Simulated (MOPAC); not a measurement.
# CH5Cl2NSi (SMILES N[SiH](Cl)CCl) at PM6

Aim: the adiabatic ionisation energy of CH5Cl2NSi at PM6, from 2 runs. 

The results are computed with MOPAC 23.2.5.

12 further runs of the same task are left out: 12 set aside as unsound or not needed.

### 1 The system as given

CH5Cl2NSi has 10 atoms, charge 0, and is taken as a singlet. As SMILES, `N[SiH](Cl)CCl`. All atoms were displaced at random from a relaxed shape. The run starts from this shape.

Bond lengths: N1–Si2 1.667 Å, Si2–Cl3 2.075 Å, Si2–C4 1.897 Å, C4–Cl5 1.782 Å, N1–H6 0.991 Å, N1–H7 1.037 Å, Si2–H8 1.487 Å, C4–H9 1.090 Å, C4–H10 1.084 Å. Some angles: N1–Si2–Cl3 116.7°, N1–Si2–C4 108.1°, Cl3–Si2–C4 105.7°, Si2–C4–Cl5 110.2°, N1–Si2–H8 110.3°, Cl3–Si2–H8 105.2°, C4–Si2–H8 110.6°, Si2–N1–H6 119.5°, Si2–N1–H7 120.2°, Si2–C4–H9 112.8°.

### 2 A geometry optimisation at PM6

Input file ch5cl2nsi.mop:

```
DISP CYCLES=300 MULLIK GNORM=0.02 GRADIENTS PM6 AUX(PRECISION=6) T=10M THREADS=1
CH5Cl2NSi, PM6

N     -1.231904 1     0.590122 1     0.830195 1
Si    -0.505305 1    -0.097328 1    -0.503722 1
Cl    -0.233143 1     1.130347 1    -2.154215 1
C      1.230786 1    -0.671073 1     0.001796 1
Cl     2.118711 1     0.663753 1     0.780628 1
H     -0.739499 1     1.267801 1     1.359760 1
H     -2.232229 1     0.861087 1     0.797776 1
H     -1.312193 1    -1.244186 1    -0.998532 1
H      1.831294 1    -0.998451 1    -0.847034 1
H      1.165870 1    -1.489898 1     0.708845 1
```

Started as:

```
$ mopac ch5cl2nsi.mop
```

ch5cl2nsi.out (excerpt; [...] marks lines left out):

```text
MOPAC v23.2.5
PM6 CALCULATION RESULTS
[...]
 *  GNORM      - EXIT WHEN GRADIENT NORM DROPS BELOW 0.020
[...]
           Empirical Formula: C H5 N Si Cl2  =    10 atoms
      MOLECULAR POINT GROUP   :   C1
[...]
 CYCLE:     1 TIME:   0.016 TIME LEFT: 10.00M  GRAD.:    89.774 HEAT: -68.29733
[...]
 CYCLE:    70 TIME:   0.008 TIME LEFT:  9.99M  GRAD.:     0.013 HEAT: -73.63504
[...]
     SCF FIELD WAS ACHIEVED
[...]
                              SUM =        -73.63504 KCAL/MOL = FINAL HEAT OF FORMATION
          TOTAL ENERGY            =       -954.64986 EV
          ELECTRONIC ENERGY       =      -3033.27515 EV
          CORE-CORE REPULSION     =       2078.62529 EV
          COSMO AREA              =        140.13 SQUARE ANGSTROMS
          COSMO VOLUME            =        135.61 CUBIC ANGSTROMS
          GRADIENT NORM           =          0.01308          =       0.00414 PER ATOM
          IONIZATION POTENTIAL    =          9.966525 EV
          HOMO LUMO ENERGIES (EV) =         -9.967  0.105
          NO. OF FILLED LEVELS    =         16
          MOLECULAR WEIGHT        =        130.0487         POINT GROUP:  C1
[...]
                             CARTESIAN COORDINATES
   1    N       -1.200244801     0.721857293     0.779579289
   2   Si       -0.459304441    -0.065259951    -0.536522990
   3   Cl       -0.335713525     1.046719858    -2.220106745
   4    C        1.262031749    -0.621895641    -0.069356643
   5   Cl        2.104088440     0.597372724     0.940358406
   6    H       -0.708257449     1.264641541     1.480284434
   7    H       -2.198446823     0.810102041     0.919591276
   8    H       -1.262224986    -1.224854258    -0.874148139
   9    H        1.893307158    -0.821067429    -0.964146538
  10    H        1.215211104    -1.572929854     0.510151332
           Empirical Formula: C H5 N Si Cl2  =    10 atoms
[...]
              NET ATOMIC CHARGES AND DIPOLE CONTRIBUTIONS
  ATOM NO.   TYPE          CHARGE      No. of ELECS.   s-Pop       p-Pop       d-Pop
    1          N          -0.561581        5.5616     1.47326     4.08832
    2         Si           0.423702        3.5763     1.07117     1.47809     1.02704
    3         Cl          -0.174440        7.1744     1.99213     5.18008     0.00224
    4          C          -0.450101        4.4501     1.12650     3.32360
    5         Cl          -0.141331        7.1413     1.98997     5.14518     0.00618
    6          H           0.253880        0.7461     0.74612
    7          H           0.250320        0.7497     0.74968
    8          H           0.027941        0.9721     0.97206
    9          H           0.185545        0.8145     0.81445
   10          H           0.186066        0.8139     0.81393
 DIPOLE           X         Y         Z       TOTAL
 POINT-CHG.    -2.476    -1.804     0.567     3.115
 HYBRID         0.811     0.959     0.717     1.447
 SUM           -1.665    -0.844     1.285     2.266
[...]
 * JOB ENDED NORMALLY *
[...]
```

Wall time 0.64 s (1 thread of Arm Neoverse N1, shared host).

Step by step:

| step | energy from the first frame kept (eV) | largest force (eV/Å) |
| --- | --- | --- |
| 0 | 0.0000 | 2.7440 |
| 3 | -0.1836 | 0.5723 |
| 6 | -0.2116 | 0.3225 |
| 9 | -0.2249 | 0.1887 |
| 12 | -0.2275 | 0.0394 |
| 15 | -0.2284 | 0.0345 |
| 18 | -0.2291 | 0.0282 |
| 21 | -0.2297 | 0.0229 |
| 24 | -0.2301 | 0.0255 |
| 27 | -0.2305 | 0.0185 |
| 30 | -0.2306 | 0.0130 |
| 33 | -0.2310 | 0.0125 |
| 36 | -0.2311 | 0.0125 |
| 39 | -0.2313 | 0.0102 |
| 42 | -0.2313 | 0.0092 |
| 45 | -0.2314 | 0.0061 |
| 48 | -0.2314 | 0.0064 |
| 51 | -0.2314 | 0.0090 |
| 54 | -0.2315 | 0.0013 |
| 57 | -0.2315 | 0.0012 |
| 60 | -0.2315 | 0.0011 |
| 63 | -0.2315 | 0.0008 |
| 66 | -0.2315 | 0.0014 |
| 69 | -0.2315 | 0.0004 |

After the run. Bond lengths: N1–Si2 1.703 Å, Si2–Cl3 2.021 Å, Si2–C4 1.868 Å, C4–Cl5 1.793 Å, N1–H6 1.014 Å, N1–H7 1.012 Å, Si2–H8 1.450 Å, C4–H9 1.113 Å, C4–H10 1.115 Å. Some angles: N1–Si2–Cl3 114.6°, N1–Si2–C4 110.2°, Cl3–Si2–C4 108.4°, Si2–C4–Cl5 111.8°, N1–Si2–H8 108.0°, Cl3–Si2–H8 106.2°, C4–Si2–H8 109.3°, Si2–N1–H6 124.8°, Si2–N1–H7 125.2°, Si2–C4–H9 112.0°.

### 3 The doublet cation: a geometry optimisation at PM6

Input file input.mop:

```
PM6 CHARGE=1 UHF DOUBLET CYCLES=300 GNORM=0.05 DISP AUX(PRECISION=6) THREADS=1
PM6 optimise

N -1.200245 1 0.721857 1 0.779579 1
Si -0.459304 1 -0.065260 1 -0.536523 1
Cl -0.335714 1 1.046720 1 -2.220107 1
C 1.262032 1 -0.621896 1 -0.069357 1
Cl 2.104088 1 0.597373 1 0.940358 1
H -0.708257 1 1.264642 1 1.480284 1
H -2.198447 1 0.810102 1 0.919591 1
H -1.262225 1 -1.224854 1 -0.874148 1
H 1.893307 1 -0.821067 1 -0.964147 1
H 1.215211 1 -1.572930 1 0.510151 1
```

Started as:

```
$ mopac input.mop
```

input.out (excerpt; [...] marks lines left out):

```text
MOPAC v23.2.5
PM6 CALCULATION RESULTS
[...]
 *  GNORM      - EXIT WHEN GRADIENT NORM DROPS BELOW 0.050
[...]
           Empirical Formula: C H5 N Si Cl2  =    10 atoms
      MOLECULAR POINT GROUP   :   C1
[...]
 CYCLE:     1 TIME:   0.023 TIME LEFT:  2.00D  GRAD.:   134.402 HEAT:  149.4266
[...]
 CYCLE:    82 TIME:   0.008 TIME LEFT:  2.00D  GRAD.:     0.070 HEAT:  135.3273
[...]
     SCF FIELD WAS ACHIEVED
[...]
                              SUM =        135.32728 KCAL/MOL = FINAL HEAT OF FORMATION
          TOTAL ENERGY            =       -945.58839 EV
          ELECTRONIC ENERGY       =      -3024.56054 EV
          CORE-CORE REPULSION     =       2078.97215 EV
          COSMO AREA              =        140.84 SQUARE ANGSTROMS
          COSMO VOLUME            =        136.86 CUBIC ANGSTROMS
          GRADIENT NORM           =          0.06953          =       0.02199 PER ATOM
          IONIZATION POTENTIAL    =         14.979436 EV
          ALPHA SOMO LUMO (EV)    =        -14.986 -4.753
          BETA  SOMO LUMO (EV)    =        -14.979 -7.893
          NO. OF ALPHA ELECTRONS  =         16
          NO. OF BETA  ELECTRONS  =         15
          MOLECULAR WEIGHT        =        130.0487         POINT GROUP:  C1
[...]
              NET ATOMIC CHARGES AND DIPOLE CONTRIBUTIONS
  ATOM NO.   TYPE          CHARGE      No. of ELECS.   s-Pop       p-Pop       d-Pop
    1          N          -0.597610        5.5976     1.48348     4.11413
    2         Si           0.679552        3.3204     1.04545     1.34738     0.92761
    3         Cl          -0.051196        7.0512     1.99301     5.05551     0.00268
    4          C          -0.522114        4.5221     1.15763     3.36448
    5         Cl           0.390562        6.6094     1.98507     4.61627     0.00810
    6          H           0.271543        0.7285     0.72846
    7          H           0.287194        0.7128     0.71281
    8          H           0.030979        0.9690     0.96902
    9          H           0.255041        0.7450     0.74496
   10          H           0.256049        0.7440     0.74395
 DIPOLE           X         Y         Z       TOTAL
 POINT-CHG.    -0.531    -2.586     2.508     3.641
 HYBRID         0.658     0.658     0.774     1.210
 SUM            0.127    -1.928     3.282     3.808
[...]
                    (S**2)  =    0.751997
[...]
 * JOB ENDED NORMALLY *
[...]
```

Wall time 1.4 s (1 thread of Arm Neoverse N1, shared host).

Step by step:

| step | energy from the first frame kept (eV) | largest force (eV/Å) |
| --- | --- | --- |
| 0 | 0.0000 | 4.3279 |
| 4 | -0.4820 | 1.3474 |
| 8 | -0.5455 | 0.3950 |
| 12 | -0.5707 | 0.1117 |
| 16 | -0.5802 | 0.0761 |
| 20 | -0.5885 | 0.2231 |
| 24 | -0.5953 | 0.0724 |
| 28 | -0.6055 | 0.0678 |
| 32 | -0.6082 | 0.0373 |
| 36 | -0.6100 | 0.0259 |
| 40 | -0.6106 | 0.0195 |
| 44 | -0.6108 | 0.0138 |
| 48 | -0.6109 | 0.0147 |
| 52 | -0.6112 | 0.0104 |
| 56 | -0.6112 | 0.0127 |
| 60 | -0.6113 | 0.0045 |
| 64 | -0.6114 | 0.0025 |
| 68 | -0.6114 | 0.0035 |
| 72 | -0.6111 | 0.0226 |
| 76 | -0.6114 | 0.0017 |
| 80 | -0.6114 | 0.0014 |
| 81 | -0.6114 | 0.0014 |

After the run. Bond lengths: N1–Si2 1.688 Å, Si2–Cl3 1.982 Å, Si2–C4 2.048 Å, C4–Cl5 1.646 Å, N1–H6 1.017 Å, N1–H7 1.029 Å, Si2–H8 1.441 Å, C4–H9 1.125 Å, C4–H10 1.127 Å. Some angles: N1–Si2–Cl3 117.8°, N1–Si2–C4 107.8°, Cl3–Si2–C4 103.1°, Si2–C4–Cl5 115.6°, N1–Si2–H8 111.1°, Cl3–Si2–H8 113.3°, C4–Si2–H8 101.9°, Si2–N1–H6 130.4°, Si2–N1–H7 121.4°, Si2–C4–H9 96.0°.

### 4 Outcome

At PM6:

| quantity | value |
| --- | --- |
| run 1, PM6: total energy at the end | -35.08274 Eh |
| run 1, PM6: dipole moment | 2.27 D |
| run 1, PM6: HOMO energy | -9.97 eV |
| run 1, PM6: LUMO energy | 0.10 eV |
| run 1, PM6: HOMO–LUMO gap | 10.07 eV |
| run 1, PM6: heat of formation | -73.6 kcal/mol |
| doublet cation: total energy at the end | -34.74973 Eh |
| doublet cation: HOMO energy (over α and β) | -14.98 eV |
| doublet cation: LUMO energy (over α and β) | -7.89 eV |
| doublet cation: heat of formation | 135.3 kcal/mol |
| doublet cation: ⟨S²⟩ | 0.752 |
| adiabatic ionisation energy (to the doublet cation, no zero-point term) | 9.061 eV |

What this shows: The adiabatic ionisation energy (to the doublet cation, no zero-point term) is 9.06 eV (209 kcal/mol). The optimisation (run 1, PM6) took 69 steps and changed the energy by -0.231 eV. Mulliken charges (run 1, PM6) run from -0.81 on N1 to +0.78 on Si2. The optimisation (doublet cation) took 81 steps and changed the energy by -0.611 eV.
